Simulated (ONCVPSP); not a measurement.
**An ONCV potential for gallium, from input to tests**

Do these settings give a usable potential? It is generated, then checked for transferability, scattering, ghosts and hardness.

Program: ONCVPSP 4.0.1.1 (patched build). Reference atom: PBE, scalar-relativistic, spherical and spin-unpolarised. All values are calculated.

## (1) Starting point

The settings as typed:

```
element                 : gallium (Ga, Z = 31)
type                    : optimised norm-conserving Vanderbilt (ONCV)
frozen core             : [Ne]
valence charge          : 21
reference configuration : 3s2 3p6 3d10 4s2 4p1
partial waves           : 3s+4s: rc 0.90 bohr, ncon 4, nbas 9, qcut 12.7 1/bohr, 2 projectors; 3p+4p: rc 1.25 bohr, ncon 4, nbas 9, qcut 11.7 1/bohr, 2 projectors; 3d: rc 0.70 bohr, ncon 3, nbas 8, qcut 16.1 1/bohr, 1 projector; f scattering state at 0.09 Ha: rc 1.10 bohr, ncon 4, nbas 8, qcut 9.8 1/bohr, 2 projectors, debl 1.2 Ha
local potential         : polynomial inside 0.50 bohr (lpopt 5, dvloc0 2 Ha)
core correction         : Teter function fitted to the true core (icmod 2), fcfact 0.7
```

An earlier all-electron run gives the scale for the radii.

All-electron outer shells of the reference configuration (PBE, scalar-relativistic, ld1.x):

```
shell  level (eV)  outermost node (bohr)  outermost maximum (bohr)
   2s    -1262.33                   0.07                      0.18
   2p    -1098.84                      –                      0.15
   3s     -148.13                   0.27                      0.56
   3p      -98.86                   0.24                      0.56
   3d      -19.15                      –                      0.53
   4s       -8.95                   0.81                      1.90
   4p       -2.58                   0.87                      2.53
```

## (2) The generation run

Ga.dat reads:

```
# ATOM AND REFERENCE CONFIGURATION
# atsym  z   nc   nv     iexc    psfile
  Ga 31.00    3    5        4      upf
#
#   n    l    f
    1    0    2.00
    2    0    2.00
    2    1    6.00
    3    0    2.00
    3    1    6.00
    3    2   10.00
    4    0    2.00
    4    1    1.00
#
# PSEUDOPOTENTIAL AND OPTIMIZATION
# lmax
    3
#
#   l,   rc,      ep,       ncon, nbas, qcut
    0    0.90    0.00    4    9   12.70
    1    1.25    0.00    4    9   11.70
    2    0.70    0.00    3    8   16.10
    3    1.10    0.09    4    8    9.80
#
# LOCAL POTENTIAL
# lloc, lpopt,  rc(5),   dvloc0
    4    5    0.50    2.00
#
# VANDERBILT-KLEINMAN-BYLANDER PROJECTORs
# l, nproj, debl
    0    2    3.20
    1    2    1.00
    2    1    1.20
    3    2    1.20
#
# MODEL CORE CHARGE
# icmod, fcfact, rcfact
    2    0.70    0.95
#
# LOG DERIVATIVE ANALYSIS
# epsh1, epsh2, depsh
   -7.00    5.00    0.04
#
# OUTPUT GRID
# rlmax, drl
    6.00    0.01
#
# TEST CONFIGURATIONS
# ncnf
    4
# nvcnf
#   n    l    f
    5
    3    0    2.00
    3    1    6.00
    3    2   10.00
    4    0    2.00
    4    1    0.00
#
    5
    3    0    2.00
    3    1    6.00
    3    2   10.00
    4    0    1.00
    4    1    0.00
#
    5
    3    0    2.00
    3    1    6.00
    3    2   10.00
    4    0    0.00
    4    1    0.00
#
    5
    3    0    2.00
    3    1    6.00
    3    2   10.00
    4    0    1.00
    4    1    2.00
#
```

Command:

```bash
oncvpsp.x < Ga.dat > Ga.out
```

The output, Ga.out (without the consistency checks and plot data):

```text
ONCVPSP  (Optimized Norm-Conservinng Vanderbilt PSeudopotential)
scalar-relativistic version 4.0.1.1, modified

#   n    l    f        energy (Ha)
    1    0    2.00    -3.7594425E+02
    2    0    2.00    -4.6389588E+01
    2    1    6.00    -4.0381495E+01
    3    0    2.00    -5.4435284E+00
    3    1    6.00    -3.6330117E+00
    3    2   10.00    -7.0391502E-01
    4    0    2.00    -3.2885947E-01
    4    1    1.00    -9.4783800E-02

Reference configufation results
  iterations    31
  all-electron total energy (Ha)   -1.94393780D+03

Begin loop to  construct optimized pseudo wave functions
and semi-local pseudopoentials for all angular momenta

Calculating optimized projector #   1

 for l=   0

    Fraction of norm inside rc  0.855505
    Optimizing pswf for qcut=  12.68 a_B^-1,  ecut=  80.39 Ha
    Residual kinetic energy error=  2.58D-05 Ha

    Energy error per electron        Cutoff
         Ha          eV             Ha
         0.01000     0.27211       51.41
         0.00100     0.02721       63.94
         0.00010     0.00272       74.06
         0.00001     0.00027      145.30

Calculating optimized projector #   2

 for l=   0

    Fraction of norm inside rc  0.031539
    Optimizing pswf for qcut=  12.68 a_B^-1,  ecut=  80.39 Ha
    Residual kinetic energy error=  6.85D-06 Ha

    Energy error per electron        Cutoff
         Ha          eV             Ha
         0.01000     0.27211       36.59
         0.00100     0.02721       55.43
         0.00010     0.00272       68.25
         0.00001     0.00027       78.82

Calculating optimized projector #   1

 for l=   1

    Fraction of norm inside rc  0.961208
    Optimizing pswf for qcut=  11.69 a_B^-1,  ecut=  68.36 Ha
    Residual kinetic energy error=  5.37D-07 Ha

    Energy error per electron        Cutoff
         Ha          eV             Ha
         0.01000     0.27211       39.30
         0.00100     0.02721       48.24
         0.00010     0.00272       55.73
         0.00001     0.00027       61.53

Calculating optimized projector #   2

 for l=   1

    Fraction of norm inside rc  0.024499
    Optimizing pswf for qcut=  11.69 a_B^-1,  ecut=  68.36 Ha
    Residual kinetic energy error=  7.47D-08 Ha

    Energy error per electron        Cutoff
         Ha          eV             Ha
         0.01000     0.27211       25.59
         0.00100     0.02721       37.51
         0.00010     0.00272       47.37
         0.00001     0.00027       55.74

Calculating optimized projector #   1

 for l=   2

    Fraction of norm inside rc  0.496208
    Optimizing pswf for qcut=  16.12 a_B^-1,  ecut= 129.98 Ha
    Residual kinetic energy error=  1.34D-03 Ha

    Energy error per electron        Cutoff
         Ha          eV             Ha
         0.01000     0.27211      110.74
         0.00100     0.02721      135.80
         0.00010     0.00272      541.09

   Wellstate for l =  3  n =  4
     eigenvalue =   0.0900
     asymptotic potential =   0.5900
     half-point radius = 28.0418

   Wellstate for l =  3  n =  5
     eigenvalue =   1.2900
     asymptotic potential =   1.7900
     half-point radius =  5.4153

Calculating optimized projector #   1

 for l=   3

    Fraction of norm inside rc  0.000000
    Optimizing pswf for qcut=   9.80 a_B^-1,  ecut=  48.03 Ha
    Residual kinetic energy error=  6.22D-10 Ha

    Energy error per electron        Cutoff
         Ha          eV             Ha
         0.01000     0.27211        0.16
         0.00100     0.02721        0.33
         0.00010     0.00272        0.69
         0.00001     0.00027        1.83

Calculating optimized projector #   2

 for l=   3

    Fraction of norm inside rc  0.003551
    Optimizing pswf for qcut=   9.80 a_B^-1,  ecut=  48.03 Ha
    Residual kinetic energy error=  6.90D-06 Ha

    Energy error per electron        Cutoff
         Ha          eV             Ha
         0.01000     0.27211        5.88
         0.00100     0.02721       17.35
         0.00010     0.00272       33.10
         0.00001     0.00027       46.10

Construct Vanderbilt / Kleinmman-Bylander projectors

B matrix Hermiticity error, ll=   0
   1   2    7.9753E-04

  Orthonormal projector coefficients  3.9964E+01  4.8380E+00

B matrix Hermiticity error, ll=   1
   1   2    3.0952E-04

  Orthonormal projector coefficients -5.4401E+01  1.0569E+01

B matrix Hermiticity error, ll=   3
   1   2    1.0295E-08

  Orthonormal projector coefficients -3.2613E+01 -2.1655E+01

Model core correction analysis
  based on d2Exc/dn_idn_j

d2excae - all-electron derivatives

   -4.524654D-02   -4.219941D-02   -3.249989D-02   -2.267086D-03
   -8.816900D-04
   -4.219956D-02   -4.082531D-02   -3.209335D-02   -2.651579D-03
   -9.958199D-04
   -3.250021D-02   -3.209354D-02   -3.047205D-02   -5.957693D-03
   -2.348697D-03
   -2.266937D-03   -2.651326D-03   -5.956985D-03   -3.252014D-02
   -2.437352D-02
   -8.816791D-04   -9.957763D-04   -2.348232D-03   -2.437046D-02
   -2.832252D-02

d2excps - pseudofunction derivatives with no core correction

   -4.534925D-02   -4.280710D-02   -3.619986D-02   -2.365058D-03
   -9.429799D-04
   -4.280706D-02   -4.108344D-02   -3.536720D-02   -2.693777D-03
   -1.011454D-03
   -3.620011D-02   -3.536732D-02   -3.279810D-02   -6.179780D-03
   -2.449672D-03
   -2.364769D-03   -2.693520D-03   -6.179077D-03   -3.252947D-02
   -2.437613D-02
   -9.429622D-04   -1.011409D-03   -2.449209D-03   -2.437306D-02
   -2.832355D-02

rms 2nd derivative error    1.485807E-03

amplitude prefactor, scale prefactor
   11.7917    1.1777

d2excps - pseudofunction derivatives with core correction

   -4.235607D-02   -4.098182D-02   -3.508288D-02   -2.116570D-03
   -8.673280D-04
   -4.098187D-02   -3.997428D-02   -3.461203D-02   -2.536871D-03
   -9.633440D-04
   -3.508305D-02   -3.461216D-02   -3.219040D-02   -6.081684D-03
   -2.416650D-03
   -2.116409D-03   -2.536611D-03   -6.080980D-03   -3.250962D-02
   -2.436996D-02
   -8.673128D-04   -9.632986D-04   -2.416187D-03   -2.436690D-02
   -2.832161D-02

rms 2nd derivative error    1.282832E-03

Pseudoatom total energy -258.203856

Diagnostic tests using Vanderbilt-Kleinman-Bylander pseudopotentials
  1 or more projectors used as specified by nproj input data

   l    rcore       rmatch      e in        delta e   norm test  slope test

   0   0.9051427   0.9326248  -5.4435284  -0.0000206   1.0002705   1.0002840
   0   0.9051427   0.9326248  -0.3288595   0.0000195   1.0001230   1.0001074

   1   1.2502821   1.2882434  -3.6330117   0.0004177   0.9998756   0.9999440
   1   1.2502821   1.2882434  -0.0947838   0.0000170   1.0002198   1.0000683

   2   0.7040474   0.7254238  -0.7039150  -0.0003843   0.9999574   0.9994007

   3   1.1026824   1.1361622   0.0900000   0.0000824   1.0000799   1.0000799
   3   1.1026824   1.1361622   1.2900000   0.0001138   1.0001154   1.0001154

 Testing for bound ghosts
   n   l    E NL Schr. Eq   E Basis Diag.   E Cutoff

   1   0       -5.443549       -5.443496    426.57
   2   0       -0.328840        0.134845    426.57

       1                      -26.404941    254.02  WARNING - GHOST(-)
   2   1       -3.632594       -3.632588    254.02
   3   1       -0.094767        0.120762    254.02

   3   2       -0.704299       -0.643697    519.40

 Testing for highly-localized positive-energy ghosts
       l    <radius>/rc     E Basis Diag.   E Cutoff

       0        0.613691       20.286547    426.57  WARNING - GHOST(+)

Test configuration 0

   n   l     f        eae           eps        diff
   1   0  2.0000 -375.94425129
   2   0  2.0000  -46.38958798
   2   1  6.0000  -40.38149478
   3   0  2.0000   -5.44352838   -5.44354903   -2.06D-05
   3   1  6.0000   -3.63301169   -3.63259399    4.18D-04
   3   2 10.0000   -0.70391502   -0.70429937   -3.84D-04
   4   0  2.0000   -0.32885947   -0.32883994    1.95D-05
   4   1  1.0000   -0.09478380   -0.09476680    1.70D-05

    Total energies and differences
      AE_ref= -1.94393780D+03  AE_tst= -1.94393780D+03  dif=  0.00D+00
      PS_ref= -2.58203856D+02  PS_tst= -2.58203856D+02  dif= -3.98D-13
      PSP excitation error=  3.98D-13

Test configuration 1

   n   l     f        eae           eps        diff
   1   0  2.0000 -376.25088414
   2   0  2.0000  -46.69347132
   2   1  6.0000  -40.68571976
   3   0  2.0000   -5.74784119   -5.74777725    6.39D-05
   3   1  6.0000   -3.93746457   -3.93697158    4.93D-04
   3   2 10.0000   -1.00775638   -1.00815412   -3.98D-04
   4   0  2.0000   -0.60019325   -0.60015578    3.75D-05

    Total energies and differences
      AE_ref= -1.94393780D+03  AE_tst= -1.94372876D+03  dif=  2.09D-01
      PS_ref= -2.58203856D+02  PS_tst= -2.57994819D+02  dif=  2.09D-01
      PSP excitation error=  3.51D-07

Test configuration 2

   n   l     f        eae           eps        diff
   1   0  2.0000 -376.70002363
   2   0  2.0000  -47.13262576
   2   1  6.0000  -41.12570041
   3   0  2.0000   -6.19075951   -6.19056460    1.95D-04
   3   1  6.0000   -4.38038008   -4.37979469    5.85D-04
   3   2 10.0000   -1.44638641   -1.44692869   -5.42D-04
   4   0  1.0000   -0.95804225   -0.95797472    6.75D-05

    Total energies and differences
      AE_ref= -1.94393780D+03  AE_tst= -1.94295231D+03  dif=  9.85D-01
      PS_ref= -2.58203856D+02  PS_tst= -2.57218333D+02  dif=  9.86D-01
      PSP excitation error= -3.20D-05

Test configuration 3

psatom: WARNING lschvkbb convergence error n,l,iter=   3   1   4
ea(ii),et,emin,emax -1.030999E-01 -1.134099E-01 -1.134099E-01 -1.134099E-01
run_config: WARNING for fully non-local PS atom, stg. 1
 WARNING no output for configuration 4

Test configuration 4

   n   l     f        eae           eps        diff
   1   0  2.0000 -376.01587995
   2   0  2.0000  -46.45782207
   2   1  6.0000  -40.44985786
   3   0  2.0000   -5.51466706   -5.51467203   -4.98D-06
   3   1  6.0000   -3.70410928   -3.70371104    3.98D-04
   3   2 10.0000   -0.77302955   -0.77348777   -4.58D-04
   4   0  1.0000   -0.36910737   -0.36908526    2.21D-05
   4   1  2.0000   -0.12305940   -0.12304254    1.69D-05

    Total energies and differences
      AE_ref= -1.94393780D+03  AE_tst= -1.94369754D+03  dif=  2.40D-01
      PS_ref= -2.58203856D+02  PS_tst= -2.57963574D+02  dif=  2.40D-01
      PSP excitation error= -1.94D-05
```


All-electron and pseudo partial waves u(r) = r·R(r), from the program's wave files:

```
r (bohr)   3d AE   3d PS    3s AE   3s PS
   0.062  0.0485  0.0124   0.0140  0.1335
   0.125  0.2264  0.0920  -0.6849  0.2825
   0.188  0.4627  0.2688  -0.6271  0.4524
   0.250  0.6837  0.5179  -0.1487  0.6384
   0.312  0.8599  0.7840   0.4048  0.8319
   0.375  0.9854  1.0039   0.8679  1.0178
   0.438  1.0603  1.1324   1.1772  1.1721
   0.500  1.0927  1.1695   1.3372  1.2754
   0.562  1.0942  1.1435   1.3854  1.3217
   0.625  1.0730  1.0875   1.3534  1.3106
   0.688  1.0365  1.0368   1.2702  1.2495
   0.750  0.9912  0.9912   1.1606  1.1538
   0.812  0.9407  0.9407   1.0393  1.0380
   0.875  0.8868  0.8868   0.9145  0.9142
   0.938  0.8323  0.8323   0.7948  0.7946
   1.000  0.7795  0.7794   0.6859  0.6857
   1.062  0.7282  0.7282   0.5875  0.5873
   1.125  0.6783  0.6782   0.4988  0.4986
   1.188  0.6309  0.6308   0.4213  0.4211
   1.250  0.5868  0.5868   0.3552  0.3551
   1.312  0.5454  0.5453   0.2985  0.2984
   1.375  0.5060  0.5059   0.2493  0.2492
   1.438  0.4693  0.4692   0.2078  0.2077
   1.500  0.4355  0.4354   0.1732  0.1731
   1.562  0.4042  0.4041   0.1441  0.1441
   1.625  0.3745  0.3744   0.1194  0.1193
```

Densities times 4π (e/bohr³); a dash where the program caps the true core:

```csv
r (bohr),pseudo valence,true core,model core
0.062,13.32,–,1295
0.188,54.18,1041,611.7
0.312,116.3,125.1,123.2
0.438,122.6,11.14,6.229
0.562,84.38,0.9597,0.002681
0.688,48.69,0.0777,0.0062
0.812,26.85,0.006526,0.001348
0.938,14.23,0.0005344,1.638e-05
1.062,7.793,4.661e-05,4.236e-05
1.188,4.443,3.927e-06,0
1.312,2.717,3.973e-07,0
1.438,1.762,0,0
1.562,1.223,0,0
```

## (3) Transferability, from the output's test configurations

1 test gave no usable energy difference (3s2 3p6 3d10 4s0 4p0).

The tests as a table, with energies relative to 3s2 3p6 3d10 4s2 4p1.

```csv
valence configuration,charge,ΔE all-electron (eV),error AE − PS (meV)
3s2 3p6 3d10 4s2 4p0,+1,5.688,0.0
3s2 3p6 3d10 4s1 4p0,+2,26.817,-0.9
3s2 3p6 3d10 4s1 4p2,0,6.538,-0.5
```

## (4) Does it scatter like the atom?

Taken from the files of the generation run. The phase is arctan(r·R′/R) of the radial function R, unwrapped, with energies in Ha. A pole is an energy at which the radial function vanishes at the test radius. The pseudo phase is shifted by a multiple of π to meet the all-electron one at the reference energy. Levels narrower than the energy grid can be missing from the poles. The last column is the largest difference on the grid between −0.5 and +0.5 Ha.

| channel | radius (bohr) | reference (Ha) | poles AE | poles PS | window around the reference with phases within 0.05 rad (Ha) | largest difference near zero (rad) |
| --- | --- | --- | --- | --- | --- | --- |
| s | 0.92 | -0.33 | -2.82 | -2.82 | the whole range | 0.000 |
| p | 1.27 | -0.09 | -3.17 | -3.17 | the whole range | 0.000 |
| d | 0.71 | -0.70 | none | none | the whole range | 0.001 |
| f | 1.12 | 0.09 | none | none | the whole range | 0.000 |

Phases (rad) along the scan:

| E (Ha) | d AE | d PS | f AE | f PS |
| --- | --- | --- | --- | --- |
| -6.96 | 0.786 | 0.794 | 1.319 | 1.319 |
| -6.32 | 0.696 | 0.704 | 1.308 | 1.308 |
| -5.68 | 0.581 | 0.591 | 1.297 | 1.297 |
| -5.04 | 0.435 | 0.445 | 1.284 | 1.284 |
| -4.40 | 0.251 | 0.261 | 1.269 | 1.269 |
| -3.76 | 0.029 | 0.037 | 1.252 | 1.252 |
| -3.12 | -0.218 | -0.212 | 1.232 | 1.232 |
| -2.48 | -0.465 | -0.462 | 1.208 | 1.208 |
| -1.84 | -0.686 | -0.685 | 1.180 | 1.180 |
| -1.20 | -0.868 | -0.868 | 1.146 | 1.146 |
| -0.56 | -1.014 | -1.014 | 1.103 | 1.103 |
| 0.08 | -1.129 | -1.128 | 1.048 | 1.048 |
| 0.72 | -1.220 | -1.219 | 0.975 | 0.975 |
| 1.36 | -1.295 | -1.292 | 0.875 | 0.875 |
| 2.00 | -1.356 | -1.353 | 0.732 | 0.732 |
| 2.64 | -1.408 | -1.403 | 0.521 | 0.521 |
| 3.28 | -1.453 | -1.446 | 0.214 | 0.213 |
| 3.92 | -1.492 | -1.484 | -0.177 | -0.178 |
| 4.56 | -1.528 | -1.517 | -0.558 | -0.561 |

## (5) Convergence and ghost test

Read off the output, the cutoffs (Ha) at which the residual kinetic energy of the hardest occupied pseudo-wave falls to 1 and 0.1 mHa per electron: 136 Ha and 541 Ha.

The program's own ghost test: GHOST(-) flagged for p at -718.5 eV; GHOST(+) flagged for s at 552.0 eV.

Cutoff (Ha) at which the first wave of each channel reaches a given error (Ha per electron):

```
  error     s     p      d    f
1.0e-02  51.4  39.3  110.7  0.2
3.2e-03  58.2  44.0  120.8  0.2
1.0e-03  63.9  48.2  135.8  0.3
3.2e-04  69.2  52.2  366.0  0.4
1.0e-04  74.1  55.7  541.1  0.7
3.2e-05  79.9  58.7  813.4  1.2
```

## (6) Outcome

| quantity | value |
| --- | --- |
| cutoffs for 1 and 0.1 mHa per electron, occupied waves | 136 Ha and 541 Ha |
| bound ghosts | p at -718.52 eV |
| GHOST(+) flags | s at 552 eV |
| largest miss of a reference level | 11 meV (3p) |
| largest test error (AE − PS) | -0.9 meV, for 3s2 3p6 3d10 4s1 4p0 (1 test unsolved) |
| largest phase difference near zero energy, channels read | 0.001 rad |
| rms error of d²Exc/dn², without and with the model core | 1.49 and 1.28 mHa |

**Reading.** A bound ghost (p) makes it unfit for use: electrons can fall into a state that the atom doesn't have. The worst unpolarised test, 3s2 3p6 3d10 4s1 4p0, is off by 0.9 meV on 26.8 eV; by total energies transferability rates as very good where solved. Atomic tests can pass in spite of a ghost, since they solve only for the levels asked. Of the tests 1 gave no usable energy difference, which is a warning in itself. The potential is very hard: the looser tolerance needs 136 Ha. The tighter tolerance needs 541 Ha, and converged work needs a cutoff nearer that. At the looser tolerance the 3d wave is the slowest; 3s needs 64 Ha. Near zero energy the phases of the channels with partial waves agree within 0.001 rad. The program also flags highly localised states, GHOST(+) (s). All of this concerns the isolated atom, not yet a solid.

A run of the ONCVPSP calculation behind this took 3.9 s of wall time on one thread of Intel Xeon 6975P-C. The machine was shared with other jobs, which can slow a run.
